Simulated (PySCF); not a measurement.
# C₃H₅Br: NMR shieldings, spin-spin couplings, relativistic core levels, part 2 of 2

PySCF 2.14.0. Atoms count from 0.

## 8. NMR shieldings: PBE/pcJ-1 Br:dyall-v2z, spin-free

The job: settings as JSON, then the geometry in Å.

```
{"job": {"kind": "hnmr", "xc": "PBE", "basis": {"default": "pcJ-1", "Br": "dyall-v2z"}, "rel": "sf"}, "charge": 0, "multiplicity": 1}
Br     1.954506     1.286357    -0.639399
C      0.593488     0.421756     0.389215
C      0.025348    -0.877518    -0.073812
C     -0.806387     0.374770    -0.122736
H      0.764597     0.576853     1.456463
H     -0.190883    -1.633606     0.686203
H      0.390603    -1.277159    -1.023095
H     -1.614505     0.508891     0.601944
H     -0.999401     0.813949    -1.104720
```

Level: PBE/pcJ-1 Br:dyall-v2z GIAO NMR shielding, spin-free X2C, Gaussian nuclei, gas phase.

The program printed:

```text
spin-free SCF
coarse grid: 35232 points
cycle   1  E = -2723.1092698686  dE =  2.337e-01  |g| = 4.551e-01  |ddm| = 2.475e+00
cycle   2  E = -2723.0591606196  dE =  5.011e-02  |g| = 5.871e-01  |ddm| = 7.928e-01
cycle   3  E = -2723.1442464877  dE = -8.509e-02  |g| = 1.171e-01  |ddm| = 5.958e-01
cycle   4  E = -2723.1469226291  dE = -2.676e-03  |g| = 6.564e-02  |ddm| = 2.088e-01
cycle   5  E = -2723.1479124830  dE = -9.899e-04  |g| = 1.850e-02  |ddm| = 7.499e-02
cycle   6  E = -2723.1479703984  dE = -5.792e-05  |g| = 5.184e-03  |ddm| = 1.897e-02
cycle   7  E = -2723.1479750800  dE = -4.682e-06  |g| = 8.780e-04  |ddm| = 4.810e-03
final grid: 73560 points
cycle   8  E = -2723.1481631259  dE =  3.424e-07  |g| = 1.866e-03  |ddm| = 2.646e-03
cycle   9  E = -2723.1481609248  dE =  2.201e-06  |g| = 3.321e-03  |ddm| = 4.578e-03
cycle  10  E = -2723.1481637438  dE = -2.819e-06  |g| = 4.218e-04  |ddm| = 3.372e-03
cycle  11  E = -2723.1481637675  dE = -2.363e-08  |g| = 2.096e-04  |ddm| = 3.105e-04
cycle  12  E = -2723.1481637706  dE = -3.161e-09  |g| = 2.351e-05  |ddm| = 1.058e-04
converged SCF energy = -2723.1481637706
check of the scalar solution
cycle   1  E = -2723.1481637707  dE = -2.723e+03  |FDS-SDF| = 2.351e-05
cycle   2  E = -2723.1481637704  dE =  2.237e-10  |FDS-SDF| = 3.884e-05
converged, E = -2723.1481637704

Field gradients (au) and densities at the nuclei (bohr^-3)
atom        Vxx        Vyy        Vzz        centre      nuclear mean
  0 Br    -3.9802    -4.1588     8.1390      40848.572      40788.638
  1 C     -0.0808    -0.3350     0.4157        126.032        126.030
  2 C     -0.0775    -0.1056     0.1831        126.009        126.006
  3 C     -0.0774    -0.1055     0.1829        126.008        126.006
  4 H     -0.1295    -0.1640     0.2935          0.480          0.480
  5 H     -0.1370    -0.1590     0.2959          0.479          0.479
  6 H     -0.1358    -0.1592     0.2950          0.478          0.478
  7 H     -0.1369    -0.1589     0.2958          0.479          0.479
  8 H     -0.1358    -0.1591     0.2949          0.478          0.478
without picture change
  0 Br                           8.4157                     66307.331

Core orbital energies (eV)
atom   shell        mean    spread
  0 Br 1s       -13300.730   0.000
  0 Br 2s        -1729.828   0.000
  0 Br 3s         -236.473   0.000
  0 Br 4s          -19.841   0.000
  0 Br 2p        -1525.646   0.126
  0 Br 3p         -171.989   0.402
  0 Br 3d          -65.324   0.404

Shielding tensors (ppm)
atom      isotropic    diamagn.    paramagn.     s11        s22        s33       span
  0 Br     2120.96     3136.17    -1015.21    1494.03    1796.57    3072.28    1578.26
  1 C       146.94      247.90     -100.96     103.84     126.80     210.17     106.33
  2 C       167.49      249.76      -82.26     128.27     167.13     207.08      78.80
  3 C       167.45      249.82      -82.37     128.25     167.14     206.97      78.72
  4 H        28.63       29.06       -0.43      20.33      27.03      38.55      18.22
  5 H        30.41       29.45        0.96      24.80      26.12      40.30      15.49
  6 H        30.69       29.28        1.41      25.06      29.14      37.87      12.81
  7 H        30.40       29.45        0.95      24.80      26.12      40.29      15.49
  8 H        30.69       29.29        1.40      25.06      29.14      37.86      12.80
```

Wall time 11 s (1 thread of Arm Neoverse V2, shared host); peak memory 0.9 GiB.

## 9. NMR shieldings: PBE/pcJ-1 Br:dyall-v2z, spin-free

Settings changed since step 8:

```diff
@@ -1,2 +1,2 @@
-{"job": {"kind": "hnmr", "xc": "PBE", "basis": {"default": "pcJ-1", "Br": "dyall-v2z"}, "rel": "sf"}, "charge": 0, "multiplicity": 1}
+{"job": {"kind": "hnmr", "xc": "PBE", "basis": {"default": "pcJ-1", "Br": "dyall-v2z"}, "rel": "sf", "two": true}, "charge": 0, "multiplicity": 1}
 Br     1.954506     1.286357    -0.639399
```

Level: PBE/pcJ-1 Br:dyall-v2z GIAO NMR shielding, X2C without spin-orbit coupling but with the spin-dependent field terms, Gaussian nuclei, gas phase.

The program printed:

```text
spin-free SCF
coarse grid: 35232 points
cycle   1  E = -2723.1092698686  dE =  2.337e-01  |g| = 4.551e-01  |ddm| = 2.475e+00
cycle   2  E = -2723.0591606196  dE =  5.011e-02  |g| = 5.871e-01  |ddm| = 7.928e-01
cycle   3  E = -2723.1442464877  dE = -8.509e-02  |g| = 1.171e-01  |ddm| = 5.958e-01
cycle   4  E = -2723.1469226291  dE = -2.676e-03  |g| = 6.564e-02  |ddm| = 2.088e-01
cycle   5  E = -2723.1479124830  dE = -9.899e-04  |g| = 1.850e-02  |ddm| = 7.499e-02
cycle   6  E = -2723.1479703984  dE = -5.792e-05  |g| = 5.184e-03  |ddm| = 1.897e-02
cycle   7  E = -2723.1479750800  dE = -4.682e-06  |g| = 8.780e-04  |ddm| = 4.810e-03
final grid: 73560 points
cycle   8  E = -2723.1481631259  dE =  3.424e-07  |g| = 1.866e-03  |ddm| = 2.646e-03
cycle   9  E = -2723.1481609248  dE =  2.201e-06  |g| = 3.321e-03  |ddm| = 4.578e-03
cycle  10  E = -2723.1481637438  dE = -2.819e-06  |g| = 4.218e-04  |ddm| = 3.372e-03
cycle  11  E = -2723.1481637675  dE = -2.363e-08  |g| = 2.096e-04  |ddm| = 3.105e-04
cycle  12  E = -2723.1481637706  dE = -3.161e-09  |g| = 2.351e-05  |ddm| = 1.058e-04
converged SCF energy = -2723.1481637706
two-component SCF
cycle   1  E = -2723.1481637706  dE = -2.723e+03  |FDS-SDF| = 2.351e-05
cycle   2  E = -2723.1481637704  dE =  2.169e-10  |FDS-SDF| = 3.884e-05
converged, E = -2723.1481637704

Field gradients (au) and densities at the nuclei (bohr^-3)
atom        Vxx        Vyy        Vzz        centre      nuclear mean
  0 Br    -3.9802    -4.1588     8.1390      40848.572      40788.638
  1 C     -0.0808    -0.3350     0.4157        126.032        126.030
  2 C     -0.0775    -0.1056     0.1831        126.009        126.006
  3 C     -0.0774    -0.1055     0.1829        126.008        126.006
  4 H     -0.1295    -0.1640     0.2935          0.480          0.480
  5 H     -0.1370    -0.1590     0.2959          0.479          0.479
  6 H     -0.1358    -0.1592     0.2950          0.478          0.478
  7 H     -0.1369    -0.1589     0.2958          0.479          0.479
  8 H     -0.1358    -0.1591     0.2949          0.478          0.478
without picture change
  0 Br                           8.4157                     66307.331

Core orbital energies (eV)
atom   shell        mean    spread
  0 Br 1s       -13300.730   0.000
  0 Br 2s        -1729.828   0.000
  0 Br 3s         -236.473   0.000
  0 Br 4s          -19.841   0.000
  0 Br 2p1/2     -1525.730   0.000
  0 Br 2p3/2     -1525.605   0.003
  0 Br 3p1/2      -172.254   0.000
  0 Br 3p3/2      -171.857   0.009
  0 Br 3d3/2       -65.476   0.104
  0 Br 3d5/2       -65.222   0.291

Shielding tensors (ppm)
atom      isotropic    diamagn.    paramagn.     s11        s22        s33       span
  0 Br     2384.96     2983.48     -598.52    1758.34    2060.85    3335.69    1577.35
  1 C       148.15      247.00      -98.85     105.08     128.04     211.34     106.26
  2 C       168.68      248.87      -80.18     129.48     168.33     208.25      78.77
  3 C       168.64      248.93      -80.29     129.45     168.33     208.14      78.69
  4 H        28.62       29.06       -0.44      20.31      27.02      38.53      18.22
  5 H        30.40       29.45        0.95      24.79      26.11      40.29      15.49
  6 H        30.68       29.27        1.41      25.05      29.13      37.86      12.81
  7 H        30.39       29.45        0.95      24.79      26.11      40.28      15.48
  8 H        30.68       29.28        1.39      25.05      29.13      37.85      12.81
```

It took 22 s on 1 thread of Arm Neoverse V2, shared host; peak memory 0.9 GiB.

## 10. Spin-spin couplings: PBE/pcJ-1 Br:dyall-v2z, spin-free

Settings changed since step 9:

```diff
@@ -1,2 +1,2 @@
-{"job": {"kind": "hnmr", "xc": "PBE", "basis": {"default": "pcJ-1", "Br": "dyall-v2z"}, "rel": "sf", "two": true}, "charge": 0, "multiplicity": 1}
+{"job": {"kind": "hj", "xc": "PBE", "basis": {"default": "pcJ-1", "Br": "dyall-v2z"}, "rel": "sf", "atoms": [0]}, "charge": 0, "multiplicity": 1}
 Br     1.954506     1.286357    -0.639399
```

With the program's defaults for keys left out, this is: PBE/pcJ-1 Br:dyall-v2z indirect spin-spin coupling, X2C without spin-orbit coupling, Gaussian nuclei, gas phase.

The program printed:

```text
spin-free SCF
coarse grid: 35232 points
cycle   1  E = -2723.1092698686  dE =  2.337e-01  |g| = 4.551e-01  |ddm| = 2.475e+00
cycle   2  E = -2723.0591606196  dE =  5.011e-02  |g| = 5.871e-01  |ddm| = 7.928e-01
cycle   3  E = -2723.1442464877  dE = -8.509e-02  |g| = 1.171e-01  |ddm| = 5.958e-01
cycle   4  E = -2723.1469226291  dE = -2.676e-03  |g| = 6.564e-02  |ddm| = 2.088e-01
cycle   5  E = -2723.1479124830  dE = -9.899e-04  |g| = 1.850e-02  |ddm| = 7.499e-02
cycle   6  E = -2723.1479703984  dE = -5.792e-05  |g| = 5.184e-03  |ddm| = 1.897e-02
cycle   7  E = -2723.1479750800  dE = -4.682e-06  |g| = 8.780e-04  |ddm| = 4.810e-03
final grid: 73560 points
cycle   8  E = -2723.1481631259  dE =  3.424e-07  |g| = 1.866e-03  |ddm| = 2.646e-03
cycle   9  E = -2723.1481609248  dE =  2.201e-06  |g| = 3.321e-03  |ddm| = 4.578e-03
cycle  10  E = -2723.1481637438  dE = -2.819e-06  |g| = 4.218e-04  |ddm| = 3.372e-03
cycle  11  E = -2723.1481637675  dE = -2.363e-08  |g| = 2.096e-04  |ddm| = 3.105e-04
cycle  12  E = -2723.1481637706  dE = -3.161e-09  |g| = 2.351e-05  |ddm| = 1.058e-04
converged SCF energy = -2723.1481637706
two-component SCF
cycle   1  E = -2723.1481637706  dE = -2.723e+03  |FDS-SDF| = 2.351e-05
cycle   2  E = -2723.1481637704  dE =  2.169e-10  |FDS-SDF| = 3.884e-05
converged, E = -2723.1481637704

Indirect spin-spin couplings
  i        j     bonds      J/Hz   K/1e19 T2/J   anisotropy/Hz
  0  79Br   1  13C    1     -162.10     -213.43       145.5
  0  79Br   2  13C    2       -1.31       -1.72        27.8
  0  79Br   3  13C    2       -1.32       -1.74        27.8
  0  79Br   4   1H    2       34.56       11.45        27.1
  0  79Br   5   1H    3        1.03        0.34        19.7
  0  79Br   6   1H    3        9.46        3.13        21.8
  0  79Br   7   1H    3        1.05        0.35        19.7
  0  79Br   8   1H    3        9.48        3.14        21.9
```

Run time: 17 s. Hardware: 1 thread of Arm Neoverse V2, shared host; peak memory 0.77 GiB.

## 11. Relativistic core levels: PBE/pcJ-1 Br:dyall-v2z, spin-free

Settings changed since step 10:

```diff
@@ -1,2 +1,2 @@
-{"job": {"kind": "hj", "xc": "PBE", "basis": {"default": "pcJ-1", "Br": "dyall-v2z"}, "rel": "sf", "atoms": [0]}, "charge": 0, "multiplicity": 1}
+{"job": {"kind": "hxps", "xc": "PBE", "basis": {"default": "pcJ-1", "Br": "dyall-v2z"}, "rel": "sf", "holes": [[0, "3d"]]}, "charge": 0, "multiplicity": 1}
 Br     1.954506     1.286357    -0.639399
```

Method: PBE/pcJ-1 Br:dyall-v2z core ionisation, delta-SCF with one localised hole, spin-free X2C, Gaussian nuclei, gas phase.

The program printed:

```text
spin-free SCF
coarse grid: 35232 points
cycle   1  E = -2723.1092698686  dE =  2.337e-01  |g| = 4.551e-01  |ddm| = 2.475e+00
cycle   2  E = -2723.0591606196  dE =  5.011e-02  |g| = 5.871e-01  |ddm| = 7.928e-01
cycle   3  E = -2723.1442464877  dE = -8.509e-02  |g| = 1.171e-01  |ddm| = 5.958e-01
cycle   4  E = -2723.1469226291  dE = -2.676e-03  |g| = 6.564e-02  |ddm| = 2.088e-01
cycle   5  E = -2723.1479124830  dE = -9.899e-04  |g| = 1.850e-02  |ddm| = 7.499e-02
cycle   6  E = -2723.1479703984  dE = -5.792e-05  |g| = 5.184e-03  |ddm| = 1.897e-02
cycle   7  E = -2723.1479750800  dE = -4.682e-06  |g| = 8.780e-04  |ddm| = 4.810e-03
final grid: 73560 points
cycle   8  E = -2723.1481631259  dE =  3.424e-07  |g| = 1.866e-03  |ddm| = 2.646e-03
cycle   9  E = -2723.1481609248  dE =  2.201e-06  |g| = 3.321e-03  |ddm| = 4.578e-03
cycle  10  E = -2723.1481637438  dE = -2.819e-06  |g| = 4.218e-04  |ddm| = 3.372e-03
cycle  11  E = -2723.1481637675  dE = -2.363e-08  |g| = 2.096e-04  |ddm| = 3.105e-04
cycle  12  E = -2723.1481637706  dE = -3.161e-09  |g| = 2.351e-05  |ddm| = 1.058e-04
converged SCF energy = -2723.1481637706
two-component SCF
cycle   1  E = -2723.1481637706  dE = -2.723e+03  |FDS-SDF| = 2.351e-05
cycle   2  E = -2723.1481637704  dE =  2.169e-10  |FDS-SDF| = 3.884e-05
converged, E = -2723.1481637704

Field gradients (au) and densities at the nuclei (bohr^-3)
atom        Vxx        Vyy        Vzz        centre      nuclear mean
  0 Br    -3.9802    -4.1588     8.1390      40848.572      40788.638
  1 C     -0.0808    -0.3350     0.4157        126.032        126.030
  2 C     -0.0775    -0.1056     0.1831        126.009        126.006
  3 C     -0.0774    -0.1055     0.1829        126.008        126.006
  4 H     -0.1295    -0.1640     0.2935          0.480          0.480
  5 H     -0.1370    -0.1590     0.2959          0.479          0.479
  6 H     -0.1358    -0.1592     0.2950          0.478          0.478
  7 H     -0.1369    -0.1589     0.2958          0.479          0.479
  8 H     -0.1358    -0.1591     0.2949          0.478          0.478
without picture change
  0 Br                           8.4157                     66307.331

Core orbital energies (eV)
atom   shell        mean    spread
  0 Br 1s       -13300.730   0.000
  0 Br 2s        -1729.828   0.000
  0 Br 3s         -236.473   0.000
  0 Br 4s          -19.841   0.000
  0 Br 2p1/2     -1525.730   0.000
  0 Br 2p3/2     -1525.605   0.003
  0 Br 3p1/2      -172.254   0.000
  0 Br 3p3/2      -171.857   0.009
  0 Br 3d3/2       -65.476   0.104
  0 Br 3d5/2       -65.222   0.291

hole in 3d5/2 of atom 0
cycle   1  E = -2720.0154351256  dE = -2.720e+03  |FDS-SDF| = 2.223e+00
cycle   2  E = -2719.7731843216  dE =  2.423e-01  |FDS-SDF| = 2.825e+00
cycle   3  E = -2720.3480920490  dE = -5.749e-01  |FDS-SDF| = 3.740e-01
cycle   4  E = -2720.3653235671  dE = -1.723e-02  |FDS-SDF| = 2.507e-01
cycle   5  E = -2720.3805938712  dE = -1.527e-02  |FDS-SDF| = 3.370e-02
cycle   6  E = -2720.3808117551  dE = -2.179e-04  |FDS-SDF| = 1.678e-02
cycle   7  E = -2720.3808802423  dE = -6.849e-05  |FDS-SDF| = 2.792e-03
cycle   8  E = -2720.3808821841  dE = -1.942e-06  |FDS-SDF| = 4.108e-04
cycle   9  E = -2720.3808822268  dE = -4.272e-08  |FDS-SDF| = 7.478e-05
converged, E = -2720.3808822268

Core binding energies (eV)
atom   line    delta-SCF   -orbital   splitting
  0 Br 3d         75.209      65.32         -
```

It took 14 s on 1 thread of Arm Neoverse V2, shared host; peak memory 0.77 GiB.

## 12. Relativistic core levels: PBE/pcJ-1 Br:dyall-v2z, non-relativistic

Settings changed since step 11:

```diff
@@ -1,2 +1,2 @@
-{"job": {"kind": "hxps", "xc": "PBE", "basis": {"default": "pcJ-1", "Br": "dyall-v2z"}, "rel": "sf", "holes": [[0, "3d"]]}, "charge": 0, "multiplicity": 1}
+{"job": {"kind": "hxps", "xc": "PBE", "basis": {"default": "pcJ-1", "Br": "dyall-v2z"}, "rel": "nr", "holes": [[0, "3d"]]}, "charge": 0, "multiplicity": 1}
 Br     1.954506     1.286357    -0.639399
```

Method: PBE/pcJ-1 Br:dyall-v2z core ionisation, delta-SCF with one localised hole, non-relativistic, Gaussian nuclei, gas phase.

The program printed:

```text
non-relativistic SCF
coarse grid: 35232 points
cycle   1  E = -2690.8502509368  dE = -2.103e+01  |g| = 2.622e+00  |ddm| = 2.552e+00
cycle   2  E = -2690.7781784211  dE =  7.207e-02  |g| = 1.322e+00  |ddm| = 8.923e-01
cycle   3  E = -2690.7994228893  dE = -2.124e-02  |g| = 8.811e-01  |ddm| = 1.246e+00
cycle   4  E = -2690.9116911295  dE = -1.123e-01  |g| = 2.205e-01  |ddm| = 9.046e-01
cycle   5  E = -2690.9242554582  dE = -1.256e-02  |g| = 5.519e-02  |ddm| = 2.714e-01
cycle   6  E = -2690.9248785474  dE = -6.231e-04  |g| = 2.126e-02  |ddm| = 5.875e-02
cycle   7  E = -2690.9249848210  dE = -1.063e-04  |g| = 3.133e-03  |ddm| = 1.811e-02
cycle   8  E = -2690.9249863549  dE = -1.534e-06  |g| = 5.551e-04  |ddm| = 3.501e-03
final grid: 73560 points
cycle   9  E = -2690.9249732668  dE =  1.605e-08  |g| = 8.309e-04  |ddm| = 2.080e-03
cycle  10  E = -2690.9249731051  dE =  1.618e-07  |g| = 1.385e-03  |ddm| = 2.401e-03
cycle  11  E = -2690.9249733886  dE = -2.835e-07  |g| = 1.827e-04  |ddm| = 1.319e-03
cycle  12  E = -2690.9249733964  dE = -7.809e-09  |g| = 4.909e-05  |ddm| = 1.986e-04
converged SCF energy = -2690.9249733964
two-component SCF
cycle   1  E = -2690.9249733964  dE = -2.691e+03  |FDS-SDF| = 4.909e-05
cycle   2  E = -2690.9249733944  dE =  1.975e-09  |FDS-SDF| = 1.006e-04
cycle   3  E = -2690.9249733970  dE = -2.588e-09  |FDS-SDF| = 9.240e-06
converged, E = -2690.9249733970

Field gradients (au) and densities at the nuclei (bohr^-3)
atom        Vxx        Vyy        Vzz        centre      nuclear mean
  0 Br    -3.7360    -3.9052     7.6412      29281.110      29257.271
  1 C     -0.0809    -0.3352     0.4161        125.449        125.446
  2 C     -0.0782    -0.1052     0.1834        125.429        125.426
  3 C     -0.0781    -0.1051     0.1832        125.429        125.426
  4 H     -0.1294    -0.1642     0.2935          0.480          0.480
  5 H     -0.1370    -0.1590     0.2960          0.479          0.479
  6 H     -0.1358    -0.1592     0.2951          0.478          0.478
  7 H     -0.1370    -0.1589     0.2959          0.479          0.479
  8 H     -0.1358    -0.1591     0.2949          0.478          0.478

Core orbital energies (eV)
atom   shell        mean    spread
  0 Br 1s       -13086.166   0.000
  0 Br 2s        -1680.105   0.000
  0 Br 3s         -228.262   0.000
  0 Br 4s          -19.248   0.000
  0 Br 2p1/2     -1514.400   0.000
  0 Br 2p3/2     -1514.276   0.003
  0 Br 3p1/2      -170.546   0.000
  0 Br 3p3/2      -170.152   0.009
  0 Br 3d3/2       -67.115   0.101
  0 Br 3d5/2       -66.866   0.285

hole in 3d5/2 of atom 0
cycle   1  E = -2687.7293585361  dE = -2.688e+03  |FDS-SDF| = 2.227e+00
cycle   2  E = -2687.4912025399  dE =  2.382e-01  |FDS-SDF| = 2.799e+00
cycle   3  E = -2688.0612090295  dE = -5.700e-01  |FDS-SDF| = 3.760e-01
cycle   4  E = -2688.0796913989  dE = -1.848e-02  |FDS-SDF| = 2.466e-01
cycle   5  E = -2688.0944330448  dE = -1.474e-02  |FDS-SDF| = 3.374e-02
cycle   6  E = -2688.0946583753  dE = -2.253e-04  |FDS-SDF| = 1.641e-02
cycle   7  E = -2688.0947233305  dE = -6.496e-05  |FDS-SDF| = 2.953e-03
cycle   8  E = -2688.0947255412  dE = -2.211e-06  |FDS-SDF| = 3.937e-04
cycle   9  E = -2688.0947255799  dE = -3.867e-08  |FDS-SDF| = 8.197e-05
converged, E = -2688.0947255799

Core binding energies (eV)
atom   line    delta-SCF   -orbital   splitting
  0 Br 3d         76.925      66.97         -
```

Run time: 12 s. Hardware: 1 thread of Arm Neoverse V2, shared host; peak memory 0.77 GiB.

## 13. Shieldings side by side

| run | Br0 | C1 | C2 | C3 | H4 | H6 | H8 | time |
| --- | --- | --- | --- | --- | --- | --- | --- | --- |
| step 3, PBE/pcJ-1 Br:dyall-v2z, spin–orbit | 2439.0 | 164.2 | 169.0 | 168.9 | 28.6 | 30.7 | 30.7 | 27 s |
| step 6, PBE/pcJ-1 Br:dyall-v2z, non-relativistic | 2131.0 | 149.0 | 167.6 | 167.6 | 28.7 | 30.7 | 30.7 | 8.5 s |
| step 8, PBE/pcJ-1 Br:dyall-v2z, spin-free | 2121.0 | 146.9 | 167.5 | 167.4 | 28.6 | 30.7 | 30.7 | 11 s |
| step 9, PBE/pcJ-1 Br:dyall-v2z, spin-free with spin-dependent field terms | 2385.0 | 148.2 | 168.7 | 168.6 | 28.6 | 30.7 | 30.7 | 22 s |

## 14. Results

The summary covers parts 1 to 2.

```
                                                                              quantity                                         value
                                                                           point group                                            Cs
                                                  rotational constants (main isotopes)                         16.54, 2.57, 2.45 GHz
          energy from spin-orbit coupling (step 3, PBE/pcJ-1 Br:dyall-v2z, spin–orbit)                                    -0.0783 Eh
                               shieldings (step 3, PBE/pcJ-1 Br:dyall-v2z, spin–orbit)  Br0 2439.0, C1 164.2, C2 169.0, C3 168.9 ppm
          energy from spin-orbit coupling (step 4, PBE/pcJ-1 Br:dyall-v2z, spin–orbit)                                    -0.0783 Eh
                 largest reduced coupling (step 4, PBE/pcJ-1 Br:dyall-v2z, spin–orbit)     Br0–C1: J = -144.6 Hz, K = -190·10¹⁹ T²/J
                 Br0 3d5/2 binding energy (step 5, PBE/pcJ-1 Br:dyall-v2z, spin–orbit)                        75.7 eV, 3d3/2 76.8 eV
          energy from spin-orbit coupling (step 5, PBE/pcJ-1 Br:dyall-v2z, spin–orbit)                                    -0.0783 Eh
                         shieldings (step 6, PBE/pcJ-1 Br:dyall-v2z, non-relativistic)  Br0 2131.0, C1 149.0, C2 167.6, C3 167.6 ppm
           largest reduced coupling (step 7, PBE/pcJ-1 Br:dyall-v2z, non-relativistic)     Br0–C1: J = -139.5 Hz, K = -184·10¹⁹ T²/J
                                shieldings (step 8, PBE/pcJ-1 Br:dyall-v2z, spin-free)  Br0 2121.0, C1 146.9, C2 167.5, C3 167.4 ppm
shieldings (step 9, PBE/pcJ-1 Br:dyall-v2z, spin-free with spin-dependent field terms)  Br0 2385.0, C1 148.2, C2 168.7, C3 168.6 ppm
                 largest reduced coupling (step 10, PBE/pcJ-1 Br:dyall-v2z, spin-free)     Br0–C1: J = -162.1 Hz, K = -213·10¹⁹ T²/J
                    Br0 3d binding energy (step 11, PBE/pcJ-1 Br:dyall-v2z, spin-free)                                       75.2 eV
             Br0 3d binding energy (step 12, PBE/pcJ-1 Br:dyall-v2z, non-relativistic)                                       76.9 eV
```

The optimisation took 7 steps and gained 0.078 eV; among the close pairs (by a distance rule), Br0–C1 changed most, from 1.949 to 1.913 Å. No frequency check was run at this level, so the end point may be a saddle. In step 3, Br0 has the widest tensor, 1402 ppm. Br0 moves most between the runs, by 318 ppm; the labels say what changes from run to run.
